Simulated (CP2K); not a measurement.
# HF/STO-3G run of C3H10Si (trimethylsilane)

Aim: the vertical ionisation energy of C3H10Si (trimethylsilane) at HF/STO-3G, from 2 runs. 

Program for the calculation: CP2K 2026.2.

1 further run of the same task is left out (it didn't finish).

## 1. The system as given

The species is C3H10Si (14 atoms), meant as a singlet with charge 0. SMILES: `C[SiH](C)C`. The coordinates come from a PBE0-D4/def2-TZVP relaxation.

Bond lengths: C1–Si2 1.874 Å, Si2–C3 1.874 Å, Si2–C4 1.874 Å, C1–H5 1.093 Å, C1–H6 1.093 Å, C1–H7 1.094 Å, Si2–H8 1.494 Å, C3–H9 1.094 Å, C3–H10 1.093 Å, C3–H11 1.093 Å, C4–H12 1.093 Å, C4–H13 1.094 Å, C4–H14 1.093 Å. Some angles: C1–Si2–C3 110.3°, C1–Si2–C4 110.3°, C3–Si2–C4 110.3°, C1–Si2–H8 108.6°, C3–Si2–H8 108.6°, C4–Si2–H8 108.6°, Si2–C1–H5 111.2°, Si2–C1–H6 111.1°, Si2–C1–H7 110.9°, Si2–C3–H9 110.9°.

## 2. A single-point energy at HF/STO-3G

molecule.xyz reads:

```xyz
14

C     -0.956800     1.082600    -1.038400
Si    -0.338800    -0.014600     0.348900
C      1.239400     0.684100     1.077800
C     -0.051300    -1.756700    -0.277600
H     -1.888100     0.697200    -1.460900
H     -1.145900     2.098700    -0.683100
H     -0.221600     1.141300    -1.845900
H     -1.379500    -0.059300     1.420400
H      2.029000     0.733500     0.322800
H      1.601800     0.063500     1.901200
H      1.081800     1.694100     1.464300
H     -0.968800    -2.184000    -0.689800
H      0.706900    -1.767300    -1.065700
H      0.291900    -2.413100     0.526000
```

molecule.inp reads:

```
&global
   project_name molecule
   run_type ENERGY
   print_level MEDIUM
&end global
&force_eval
   method QS
   &dft
      basis_set_file_name ./sto_3g.basis
      potential_file_name POTENTIAL
      charge 0
      multiplicity 1
      &qs
         method GAPW
         eps_default 1.0E-10
      &end qs
      ! plane-wave cutoff in Ry
      &mgrid
         cutoff 280
         rel_cutoff 50
         ngrids 4
      &end mgrid
      &poisson
         periodic NONE
         poisson_solver MULTIPOLE
      &end poisson
      ! self-consistent field
      &scf
         scf_guess ATOMIC
         eps_scf 1.0E-07
         max_scf 150
         added_mos 10
         &diagonalization
            algorithm STANDARD
         &end diagonalization
         &mixing
            method DIRECT_P_MIXING
            alpha 0.4
         &end mixing
      &end scf
      &xc
         &xc_functional NONE
         &end xc_functional
         ! exact exchange
         &hf
            fraction 1
            &screening
               eps_schwarz 1.0E-10
               screen_on_initial_p F
            &end screening
            &interaction_potential
               potential_type COULOMB
            &end interaction_potential
            &memory
               max_memory 1050
            &end memory
         &end hf
      &end xc
      ! extra output
      &print
         &moments
            periodic F
            reference COM
            max_moment 1
         &end moments
         &mo ON
            energies T
            occupation_numbers T
            ndigits 6
            &each
               qs_scf 0
            &end each
            add_last NUMERIC
         &end mo
         &lowdin ON
         &end lowdin
         &hirshfeld OFF
         &end hirshfeld
      &end print
   &end dft
   ! atoms, cell and kinds
   &subsys
      ! box in angstrom
      &cell
         abc [angstrom] 10.9 11.5 10.7
         periodic NONE
      &end cell
      &topology
         coord_file_name molecule.xyz
         coord_file_format XYZ
         &center_coordinates
         &end center_coordinates
      &end topology
      &kind C
         basis_set STO-3G
         potential ALL
         lebedev_grid 194
         radial_grid 100
      &end kind
      &kind Si
         basis_set STO-3G
         potential ALL
         lebedev_grid 194
         radial_grid 100
      &end kind
      &kind H
         basis_set STO-3G
         potential ALL
         lebedev_grid 194
         radial_grid 100
      &end kind
   &end subsys
&end force_eval
```

Launch:

```sh
$ OMP_NUM_THREADS=1 cp2k.psmp -i molecule.inp -o molecule.out
```

What it wrote:

```text
CP2K| version string:                                       CP2K version 2026.2
[...]
 GLOBAL| Method name                                                        CP2K
[...]
 GLOBAL| Run type                                                         ENERGY
[...]
 DFT| Spin restricted Kohn-Sham (RKS) calculation                            RKS
 DFT| Multiplicity                                                             1
[...]
 DFT| Charge                                                                   0
[...]
 QS| Method:                                                                GAPW
[...]
 QS| Density cutoff [a.u.]:                                                140.0
[...]
 QS| Relative density cutoff [a.u.]:                                        25.0
[...]
                             - Atoms:                                         14
[...]
                             - Spherical basis functions:                     34
[...]
 Number of electrons:                                                         42
[...]
     1 P_Mix/Diag. 0.40E+00    0.9     1.11522339      -402.1826292958 -4.02E+02
[...]
    16 DIIS/Diag.  0.46E-08    0.3     4.7551E-09      -403.7008866681  3.41E-13
  *** SCF run converged in    16 steps ***
[...]
  Overlap energy of the core charge distribution:               0.00000733063900
  Self energy of the core charge distribution:               -227.10338669057509
  Core Hamiltonian energy:                                   -172.53015991641871
  Hartree energy:                                              66.72996693349423
  Exchange-correlation energy:                                  0.00000000000000
  Hartree-Fock Exchange energy:                               -39.69469754011639
[...]
                     Mulliken Population Analysis
 #  Atom  Element  Kind  Atomic population                           Net charge
       1     C        1          6.368804                             -0.368804
       2     Si       2         13.153368                              0.846632
       3     C        1          6.368819                             -0.368819
       4     C        1          6.368821                             -0.368821
       5     H        3          0.951027                              0.048973
       6     H        3          0.951029                              0.048971
       7     H        3          0.952591                              0.047409
       8     H        3          1.176320                             -0.176320
       9     H        3          0.952572                              0.047428
      10     H        3          0.951026                              0.048974
      11     H        3          0.951009                              0.048991
      12     H        3          0.951000                              0.049000
[...]
  Dipole moment [Debye]
    X=  0.7616595E-01 Y=  0.2813678E-02 Z= -0.7787562E-01  Total=      0.1089669
 ENERGY| Total FORCE_EVAL ( QS ) energy [hartree]           -403.700886668120859
[...]
```

Wall time 6.3 s (1 thread of Arm Neoverse V2, shared host); peak memory 0.65 GiB.

## 3. The doublet cation, same level

mol.inp reads:

```
&GLOBAL
  PROJECT_NAME mol
  RUN_TYPE ENERGY
  PRINT_LEVEL MEDIUM
&END GLOBAL

&FORCE_EVAL
  METHOD QS
  &DFT
    BASIS_SET_FILE_NAME ./sto_3g.basis
    POTENTIAL_FILE_NAME POTENTIAL
    CHARGE 1
    MULTIPLICITY 2
    UKS T
    &QS
      METHOD GAPW
      EPS_DEFAULT 1.0E-10
    &END QS
    &MGRID
      CUTOFF 280
      REL_CUTOFF 50
      NGRIDS 4
    &END MGRID
    &POISSON
      PERIODIC NONE
      POISSON_SOLVER MULTIPOLE
    &END POISSON
    &SCF
      SCF_GUESS ATOMIC
      EPS_SCF 1.0E-06
      MAX_SCF 40
      &OT
        MINIMIZER DIIS
        PRECONDITIONER FULL_ALL
      &END OT
      &OUTER_SCF
        EPS_SCF 1.0E-06
        MAX_SCF 8
      &END OUTER_SCF
    &END SCF
    &XC
      &XC_FUNCTIONAL NONE
      &END XC_FUNCTIONAL
      &HF
        FRACTION 1
        &SCREENING
          EPS_SCHWARZ 1.0E-10
        &END SCREENING
        &MEMORY
          MAX_MEMORY 1050
        &END MEMORY
      &END HF
    &END XC
    &PRINT
      &MOMENTS
        PERIODIC F
        REFERENCE COM
        MAX_MOMENT 1
      &END MOMENTS
      &MO_CUBES
        NLUMO 1
        NHOMO -1
        WRITE_CUBE F
      &END MO_CUBES
      &LOWDIN ON
      &END LOWDIN
      &HIRSHFELD OFF
      &END HIRSHFELD
    &END PRINT
  &END DFT
  &SUBSYS
    &CELL
      ABC 10.9 11.5 10.7
      PERIODIC NONE
    &END CELL
    &COORD
      UNIT bohr
      C     -1.8080900     2.0458175    -1.9622916
      Si    -0.6402392    -0.0275900     0.6593254
      C      2.3421266     1.2927616     2.0367468
      C     -0.0969430    -3.3196819    -0.5245880
      H     -3.5679919     1.3175171    -2.7607009
      H     -2.1654372     3.9659682    -1.2908719
      H     -0.4187633     2.1567444    -3.4882455
      H     -2.6068772    -0.1120608     2.6841670
      H      3.8342543     1.3861141     0.6100036
      H      3.0269633     0.1199976     3.5927473
      H      2.0443057     3.2013850     2.7671260
      H     -1.8307667    -4.1271619    -1.3035331
      H      1.3358474    -3.3397130    -2.0138811
      H      0.5516111    -4.5600981     0.9939959
    &END COORD
    &TOPOLOGY
      &CENTER_COORDINATES
      &END CENTER_COORDINATES
    &END TOPOLOGY
    &KIND C
      BASIS_SET STO-3G
      POTENTIAL ALL
      LEBEDEV_GRID 194
      RADIAL_GRID 100
    &END KIND
    &KIND Si
      BASIS_SET STO-3G
      POTENTIAL ALL
      LEBEDEV_GRID 194
      RADIAL_GRID 100
    &END KIND
    &KIND H
      BASIS_SET STO-3G
      POTENTIAL ALL
      LEBEDEV_GRID 194
      RADIAL_GRID 100
    &END KIND
  &END SUBSYS
&END FORCE_EVAL
```

Launch:

```sh
$ OMP_NUM_THREADS=1 cp2k.psmp -i mol.inp > mol.out 2>&1
```

What it wrote, shortened:

```text
CP2K| version string:                                       CP2K version 2026.2
[...]
 GLOBAL| Method name                                                        CP2K
[...]
 GLOBAL| Run type                                                         ENERGY
[...]
 DFT| Spin unrestricted (spin-polarized) Kohn-Sham calculation               UKS
 DFT| Multiplicity                                                             2
[...]
 DFT| Charge                                                                   1
[...]
 QS| Method:                                                                GAPW
[...]
 QS| Density cutoff [a.u.]:                                                140.0
[...]
 QS| Relative density cutoff [a.u.]:                                        25.0
[...]
                             - Atoms:                                         14
[...]
                             - Spherical basis functions:                     34
[...]
 Number of electrons:                                                         21
[...]
     1 OT DIIS     0.15E+00    1.0     0.36742412      -363.9791330508 -3.64E+02
[...]
    26 OT DIIS     0.15E+00    0.5     0.00000078      -403.3688594955 -5.55E-09
  *** SCF run converged in    26 steps ***
[...]
  Overlap energy of the core charge distribution:               0.00000733064028
  Self energy of the core charge distribution:               -227.10338669057509
  Core Hamiltonian energy:                                   -173.26333182693503
  Hartree energy:                                              67.39584725495094
  Exchange-correlation energy:                                  0.00000000000000
  Hartree-Fock Exchange energy:                               -39.25739084162741
[...]
                     Mulliken Population Analysis
 #  Atom  Element  Kind  Atomic population (alpha,beta) Net charge  Spin moment
       1     C        1         3.220704     3.131040    -0.351743     0.089664
       2     Si       2         6.597463     6.499713     0.902824     0.097749
       3     C        1         3.220604     3.131260    -0.351863     0.089344
       4     C        1         3.506303     2.767605    -0.273909     0.738698
[...]
  Dipole moment [Debye]
    X= -0.7377922E-01 Y= -0.2967087E+01 Z= -0.4826837E+00  Total=      3.0069975
[...]
 HOMO - LUMO gap [eV] :    8.085361
 ENERGY| Total FORCE_EVAL ( QS ) energy [hartree]           -403.368859495464790
[...]
```

Wall time 32 s (1 thread of Arm Neoverse V2, shared host); peak memory 0.69 GiB.

## 4. Summary of results

At HF/STO-3G:

| quantity | value |
| --- | --- |
| singlet C3H10Si: total energy | -403.70089 Eh |
| singlet C3H10Si: dipole moment | 0.11 D |
| singlet C3H10Si: HOMO energy | -10.21 eV |
| singlet C3H10Si: LUMO energy | 14.14 eV |
| singlet C3H10Si: HOMO–LUMO gap | 24.34 eV |
| doublet cation: total energy | -403.36886 Eh |
| doublet cation: HOMO energy (highest over α and β) | -15.92 eV |
| doublet cation: LUMO energy (lowest over α and β) | -7.83 eV |
| doublet cation: ⟨S²⟩ | 0.760 |
| vertical ionisation energy (to the doublet cation) | 9.035 eV |

The vertical ionisation energy comes to 9.03 eV (208 kcal/mol). −ε(HOMO) before ionisation, 10.21 eV, is 1.17 eV above this ionisation energy. In a minimal basis such a difference can be off by several eV, whatever the method.
